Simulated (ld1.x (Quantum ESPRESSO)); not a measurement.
# Pseudopotential generation for Fe: TM, PW91

Aim: build the potential from the settings below, then test how well it stands in for the atom: other configurations, scattering, ghost states and the plane-wave cutoff that it needs.

Method: ld1.x (Quantum ESPRESSO) 7.5, PW91, scalar-relativistic.

## Step 1: Starting point

Typed settings, in words:

```
element                 : iron (Fe, Z = 26)
type                    : norm-conserving Troullier–Martins (Kleinman–Bylander form)
frozen core             : [Ne] 3s2
valence charge          : 14
reference configuration : 3p6 3d6 4s1 4p0 (charge +1)
partial waves           : 4s (bound): rc 1.60 bohr; 3p (bound): rc 1.25 bohr; 3d (bound): rc 1.00 bohr; 4f channel at 0.3 Ry: rc 1.20 bohr
local potential         : all-electron potential smoothed inside 0.90 bohr (lloc = -2)
core correction         : a·sin(br)/r model core inside 0.80 bohr
```

The outer shells as boxes (Hund's rule for the drawing; the calculation is spin-unpolarised):

```
[Ne] core
3s [↑↓]
3p [↑↓][↑↓][↑↓]
3d [↑↓][↑ ][↑ ][↑ ][↑ ]
4s [↑ ]
4p [  ][  ][  ]
```

The nodes and maxima of the atom's own shells, from an earlier all-electron run, set the scale for the radii.

All-electron outer shells of the reference configuration (PW91, scalar-relativistic, ld1.x):

| shell | level (eV) | outermost node (bohr) | outermost maximum (bohr) |
| --- | --- | --- | --- |
| 2p | -707.25 | – | 0.18 |
| 3s | -102.56 | 0.33 | 0.70 |
| 3p | -68.65 | 0.30 | 0.72 |
| 3d | -16.05 | – | 0.71 |
| 4s | -12.39 | 1.00 | 2.29 |
| 4p | -7.39 | 1.09 | 2.83 |

## Step 2: The generation run

Input file Fe.in:

```
 &input
   title='Fe', zed=26., rel=1, dft='PW91', iswitch=3,
   config='[Ar] 3d6 4s1 4p0 4f-2',
   nld=4, rlderiv=1.75, eminld=-7.0, emaxld=5.0, deld=0.02
 /
 &inputp
   pseudotype=2, tm=.true., lloc=-2, rcloc=0.90,
   nlcc=.true., rcore=0.80,
   file_pseudopw='Fe.UPF', file_wfcaegen='ae.wfc', file_wfcncgen='nc.wfc', file_beta='beta', file_chi='chi'
 /
4
4S  1  0   1.00   0.00  1.60  1.60  0.0
3P  2  1   6.00   0.00  1.25  1.25  0.0
3D  3  2   6.00   0.00  1.00  1.00  0.0
4F  4  3  -2.00   0.30  1.20  1.20  0.0
 &test
   configts(1)='3p6 3d6 4s1 4p0'
 /
```

Launch:

```sh
$ ld1.x < Fe.in > Fe.out
```

What the program wrote to Fe.out (without the banner and most projector matrices):

```text
     Program LD1 v.7.5
     --------------------------- All-electron run ----------------------------

     Fe
     scalar relativistic calculation

     atomic number is 26.00
     dft =PW91   lsd =0 sic =0 latt =0  beta=0.20 tr2=1.0E-14
     Exchange-correlation= PW91
                           (   1   4   2   2   0   0   0)
     mesh =1191 r(mesh) = 101.18024 a.u. xmin = -7.00 dx = 0.01250
     1 Ry =  13.60569312 eV, c = 137.03599908

     n l     nl                  e(Ry)          e(Ha)          e(eV)
     1 0     1S 1( 2.00)      -515.1650      -257.5825     -7009.1763
     2 0     2S 1( 2.00)       -60.8814       -30.4407      -828.3341
     2 1     2P 1( 6.00)       -51.9819       -25.9910      -707.2500
     3 0     3S 1( 2.00)        -7.5382        -3.7691      -102.5620
     3 1     3P 1( 6.00)        -5.0455        -2.5228       -68.6479
     3 2     3D 1( 6.00)        -1.1796        -0.5898       -16.0487
     4 0     4S 1( 1.00)        -0.9106        -0.4553       -12.3895
     4 1     4P 1( 0.00)        -0.5434        -0.2717        -7.3934

     final scf error:  8.8E-15 reached in  32 iterations

     Etot =   -2544.938437 Ry,   -1272.469219 Ha,  -34625.651397 eV

     Ekin =    2575.352303 Ry,    1287.676152 Ha,   35039.453124 eV
     Encl =   -6069.570700 Ry,   -3034.785350 Ha,  -82580.716330 eV
     Eh   =    1060.694451 Ry,     530.347225 Ha,   14431.483193 eV
     Exc  =    -111.414492 Ry,     -55.707246 Ha,   -1515.871384 eV

     normalization and overlap integrals

     s(1S/1S) =  1.000000  <r> =   0.0585  <r2> =    0.0046  r(max) =   0.0385
     s(2S/2S) =  1.000000  <r> =   0.2669  <r2> =    0.0841  r(max) =   0.2213
     s(2P/2P) =  1.000000  <r> =   0.2355  <r2> =    0.0682  r(max) =   0.1790
     s(3S/3S) =  1.000000  <r> =   0.8110  <r2> =    0.7597  r(max) =   0.6990
     s(3P/3P) =  1.000000  <r> =   0.8580  <r2> =    0.8689  r(max) =   0.7167
     s(3D/3D) =  1.000000  <r> =   1.1111  <r2> =    1.6345  r(max) =   0.7078
     s(4S/4S) =  1.000000  <r> =   2.7074  <r2> =    8.4055  r(max) =   2.2920
     s(4P/4P) =  1.000000  <r> =   3.4605  <r2> =   13.8264  r(max) =   2.8346

     ------------------------ End of All-electron run ------------------------

     --------------------- Generating NC pseudopotential ---------------------

      Generating local potential from pseudized AE potential:
      Matching radius rcloc =   0.9000
      Enforcing V''(0)=0 (lloc=-2)

      Local pseudo, rcloc= 0.898 Estimated cut-off energy=    38.74 Ry

      Computing core charge for nlcc:

       r > 0.80 : true rho core
       r < 0.80 : rho core = a sin(br)/r    a=   5.11  b=   2.94

      Integrated core pseudo-charge :   2.35

      Wfc   4S  rcut= 1.595  Using Troullier-Martins method

      Wfc   3P  rcut= 1.242  Using Troullier-Martins method

      Wfc   3D  rcut= 0.992  Using Troullier-Martins method

      Wfc   4F  rcut= 1.212  Using Troullier-Martins method

     ------------------- End of pseudopotential generation -------------------

     [... the all-electron block is printed once more ...]


     Computing logarithmic derivative in   1.75185
     Computing logarithmic derivative in   1.75185
     Computing the partial wave expansion
     R is outside the sphere for l=    0 j= 0.00
     R is outside the sphere for l=    1 j= 0.00
     R is outside the sphere for l=    2 j= 0.00
     R is outside the sphere for l=    3 j= 0.00

     ---------------------- Testing the pseudopotential ----------------------

     Fe
     scalar relativistic calculation

     atomic number is 26.00   valence charge is 14.00
     dft =PW91   lsd =0 sic =0 latt =0  beta=0.20 tr2=1.0E-14
     mesh =1191 r(mesh) = 101.18024 xmin = -7.00 dx = 0.01250

     n l     nl             e AE (Ry)        e PS (Ry)    De AE-PS (Ry)
     2 1     3P   1( 6.00)       -5.04553       -5.04554        0.00002
     3 2     3D   1( 6.00)       -1.17956       -1.17954       -0.00001
     1 0     4S   1( 1.00)       -0.91061       -0.91061       -0.00000
     3 1     4P   1( 0.00)       -0.54340       -0.54533        0.00193

     eps = 4.8E-15  iter =  7

     Etot =   -2544.938437 Ry,   -1272.469219 Ha,  -34625.651397 eV
     Etotps =  -181.979331 Ry,     -90.989666 Ha,   -2475.954934 eV

     Ekin =     126.046027 Ry,      63.023013 Ha,    1714.943562 eV
     Encl =    -401.993574 Ry,    -200.996787 Ha,   -5469.401211 eV
     Ehrt =     145.469411 Ry,      72.734706 Ha,    1979.212171 eV
     Ecxc =     -26.480095 Ry,     -13.240048 Ha,    -360.280050 eV
     (Ecc =      -2.977141 Ry,      -1.488570 Ha,     -40.506063 eV)
     Epseu=     -25.021100 Ry,     -12.510550 Ha,    -340.429406 eV

     ---------------------- End of pseudopotential test ----------------------
```

Run time: 1.3 s. Hardware: 1 thread, shared host. This counts the later configuration tests of the new file too.

All-electron and pseudo partial waves u(r) = r·R(r), from the program's wave files:

| r (bohr) | 3d AE | 3d PS | 4s AE | 4s PS |
| --- | --- | --- | --- | --- |
| 0.080 | 0.0417 | 0.0119 | 0.0131 | 0.0439 |
| 0.160 | 0.1887 | 0.0866 | 0.1793 | 0.0851 |
| 0.240 | 0.3813 | 0.2488 | 0.1385 | 0.1212 |
| 0.320 | 0.5646 | 0.4701 | -0.0026 | 0.1503 |
| 0.400 | 0.7126 | 0.6883 | -0.1472 | 0.1711 |
| 0.480 | 0.8192 | 0.8488 | -0.2503 | 0.1837 |
| 0.560 | 0.8867 | 0.9333 | -0.3004 | 0.1893 |
| 0.640 | 0.9210 | 0.9571 | -0.3024 | 0.1900 |
| 0.720 | 0.9294 | 0.9470 | -0.2670 | 0.1884 |
| 0.800 | 0.9189 | 0.9239 | -0.2059 | 0.1874 |
| 0.880 | 0.8955 | 0.8960 | -0.1290 | 0.1893 |
| 0.960 | 0.8636 | 0.8636 | -0.0441 | 0.1965 |
| 1.040 | 0.8265 | 0.8265 | 0.0431 | 0.2108 |
| 1.120 | 0.7866 | 0.7866 | 0.1287 | 0.2340 |
| 1.200 | 0.7455 | 0.7455 | 0.2100 | 0.2673 |
| 1.280 | 0.7043 | 0.7043 | 0.2854 | 0.3106 |
| 1.360 | 0.6638 | 0.6638 | 0.3539 | 0.3618 |
| 1.440 | 0.6245 | 0.6245 | 0.4152 | 0.4165 |
| 1.520 | 0.5866 | 0.5866 | 0.4690 | 0.4691 |
| 1.600 | 0.5504 | 0.5504 | 0.5156 | 0.5156 |
| 1.680 | 0.5160 | 0.5160 | 0.5553 | 0.5553 |
| 1.760 | 0.4833 | 0.4833 | 0.5884 | 0.5884 |
| 1.840 | 0.4525 | 0.4525 | 0.6153 | 0.6153 |
| 1.920 | 0.4235 | 0.4235 | 0.6367 | 0.6367 |
| 2.000 | 0.3961 | 0.3961 | 0.6528 | 0.6528 |
| 2.080 | 0.3703 | 0.3703 | 0.6642 | 0.6642 |

[end of part 1 of 2]
